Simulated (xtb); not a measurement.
**C3H4OSi (SMILES C=C1[SiH2]C1=O): GFN2-xTB**

Wanted: an optimisation with harmonic vibrations of C3H4OSi. 

The results are computed with xtb 6.7.1.

2 further runs of the same task are left out: 2 set aside as unsound or not needed.

## 1. Starting point

The species is C3H4OSi (9 atoms), meant as a singlet with charge 0. SMILES: `C=C1[SiH2]C1=O`. Geometry: a rough force-field guess. The run starts from this shape.

Bond lengths: C1–C2 1.248 Å, C2–Si3 1.770 Å, C2–C4 1.472 Å, Si3–C4 1.792 Å, C4–O5 1.158 Å, C1–H6 1.132 Å, C1–H7 1.104 Å, Si3–H8 1.439 Å, Si3–H9 1.555 Å. Some angles: C1–C2–Si3 150.0°, C1–C2–C4 143.7°, Si3–C2–C4 66.3°, C2–Si3–C4 48.8°, C2–C4–Si3 64.8°, C2–C4–O5 143.9°, Si3–C4–O5 150.5°, C2–C1–H6 123.7°, C2–C1–H7 124.0°, C2–Si3–H8 112.6°.

## 2. An optimisation with harmonic vibrations at GFN2-xTB

xtb.inp reads:

```
$chrg 0
$spin 0
$end
```

struc.xyz reads:

```xyz
9

C     -1.12280     0.96900    -0.44160
C     -0.17000     0.20020    -0.19800
Si     0.64080    -0.94080     0.88590
C      1.10510    -0.31230    -0.72630
O      1.78410    -0.34580    -1.66360
H     -1.22160     1.56390    -1.39930
H     -1.94500     1.17560     0.26510
H     -0.12210    -2.14290     1.09480
H      1.14000    -0.21310     2.16590
```

Run with:

```
$ xtb -I xtb.inp --ohess --json -P 1 -- struc.xyz > run.log
```

What it wrote:

```text
* xtb version 6.7.1
[...]
          :  # basis functions                  30          :
[...]
          :  # electrons                        26          :
[...]
          :  Hamiltonian                  GFN2-xTB          :
[...]
          :  net charge                          0          :
          :  unpaired electrons                  0          :
[...]
   *** convergence criteria satisfied after 13 iterations ***
[...]
   *** GEOMETRY OPTIMIZATION CONVERGED AFTER 24 ITERATIONS ***
[...]
   *** convergence criteria satisfied after 3 iterations ***
[...]
         ::                     SUMMARY                     ::
         :::::::::::::::::::::::::::::::::::::::::::::::::::::
         :: total energy             -14.128072796506 Eh    ::
         :: gradient norm              0.000617532617 Eh/a0 ::
         :: HOMO-LUMO gap              1.450060982531 eV    ::
         ::.................................................::
         :: SCC energy               -14.321123981294 Eh    ::
         :: -> isotropic ES            0.033412264330 Eh    ::
         :: -> anisotropic ES          0.001394003809 Eh    ::
         :: -> anisotropic XC          0.007165957878 Eh    ::
         :: -> dispersion             -0.005266891544 Eh    ::
         :: repulsion energy           0.193051184788 Eh    ::
         :: add. restraining           0.000000000000 Eh    ::
         :: total charge              -0.000000000000 e     ::
         :::::::::::::::::::::::::::::::::::::::::::::::::::::
[...]
        13        2.0000           -0.3453935              -9.3986 (HOMO)
        14                         -0.2921049              -7.9486 (LUMO)
[...]
     #   Z          covCN         q      C6AA      α(0)
     1   6          2.835    -0.070    29.747     8.938
     2   6          2.836    -0.118    30.990     9.123
     3  14          3.588     0.398   100.860    19.301
     4   6          2.705     0.154    24.652     8.127
     5   8          0.856    -0.337    20.458     6.064
     6   1          0.926     0.050     2.317     2.380
     7   1          0.926     0.040     2.455     2.450
     8   1          0.921    -0.055     4.224     3.214
     9   1          0.921    -0.061     4.360     3.266
[...]
     #   Z sym  total        # sym  WBO       # sym  WBO       # sym  WBO
 ---------------------------------------------------------------------------
     1   6      3.989 --     2      1.762     7      0.974     6      0.963
                             3      0.147
     2   6      3.920 --     1      1.762     4      1.164     3      0.825
                             5      0.105
     3  14      3.626 --     8      0.876     9      0.872     2      0.825
                             4      0.733     1      0.147     5      0.146
     4   6      3.887 --     5      1.845     2      1.164     3      0.733
     5   8      2.181 --     4      1.845     3      0.146     2      0.105
     6   1      0.997 --     1      0.963
     7   1      0.998 --     1      0.974
     8   1      0.997 --     3      0.876
     9   1      0.996 --     3      0.872
 ---------------------------------------------------------------------------
[...]
molecular dipole:
                 x           y           z       tot (Debye)
 q only:       -0.475      -0.047       1.308
   full:       -0.548       0.028       1.414       3.856
molecular quadrupole (traceless):
[...]
 projected vibrational frequencies (cm⁻¹)
eigval :       -0.00    -0.00    -0.00     0.00     0.00     0.00
eigval :      142.04   198.07   294.58   357.73   365.74   468.57
eigval :      504.60   606.33   616.37   728.77   748.74   854.72
eigval :      879.22  1053.76  1401.80  1590.06  1861.26  2356.79
eigval :     2360.78  3058.49  3089.99
 reduced masses (amu)
    1:     10.41    2:      7.12    3:      5.70    4:      6.20    5:      8.20    6:      5.23
    7:      2.80    8:      4.65    9:      1.33   10:      2.18   11:      1.78   12:      1.28
[...]
         ::                  THERMODYNAMIC                  ::
         :::::::::::::::::::::::::::::::::::::::::::::::::::::
         :: total free energy         -14.103886707012 Eh   ::
         ::.................................................::
         :: total energy              -14.128072796516 Eh   ::
         :: zero point energy           0.053624487090 Eh   ::
         :: G(RRHO) w/o ZPVE           -0.029438397587 Eh   ::
         :: G(RRHO) contrib.            0.024186089503 Eh   ::
         :::::::::::::::::::::::::::::::::::::::::::::::::::::
[...]
          | TOTAL ENERGY              -14.128072796516 Eh   |
          | TOTAL ENTHALPY            -14.067189198253 Eh   |
          | TOTAL FREE ENERGY         -14.103886707012 Eh   |
          | GRADIENT NORM               0.000617714482 Eh/α |
[...]
```

Standard error:

```text
normal termination of xtb
```

It took 0.3 s on 1 thread of Arm Neoverse V1, shared host.

## 3. Outcome

At GFN2-xTB:

```
                      quantity          value
       total energy at the end   -14.12807 Eh
                 dipole moment         3.86 D
                   HOMO energy       -9.40 eV
                   LUMO energy       -7.95 eV
                 HOMO–LUMO gap        1.45 eV
             dispersion energy  -13.83 kJ/mol
mean polarisability (D4 model)     62.9 bohr³
    lowest harmonic wavenumber       142 cm⁻¹
   highest harmonic wavenumber      3090 cm⁻¹
             zero-point energy   140.8 kJ/mol
```

In words: At the final geometry: Bond lengths: C1–C2 1.334 Å, C2–Si3 1.896 Å, C2–C4 1.424 Å, Si3–C4 1.938 Å, C4–O5 1.199 Å, C1–H6 1.080 Å, C1–H7 1.078 Å, Si3–H8 1.452 Å, Si3–H9 1.452 Å. Some angles: C1–C2–Si3 139.2°, C1–C2–C4 136.0°, Si3–C2–C4 69.8°, C2–Si3–C4 43.6°, C2–C4–Si3 66.6°, C2–C4–O5 144.4°, Si3–C4–O5 142.9°, C2–C1–H6 121.6°, C2–C1–H7 121.8°, C2–Si3–H8 121.2°. All 21 modes are real, so the shape is a minimum at this level.
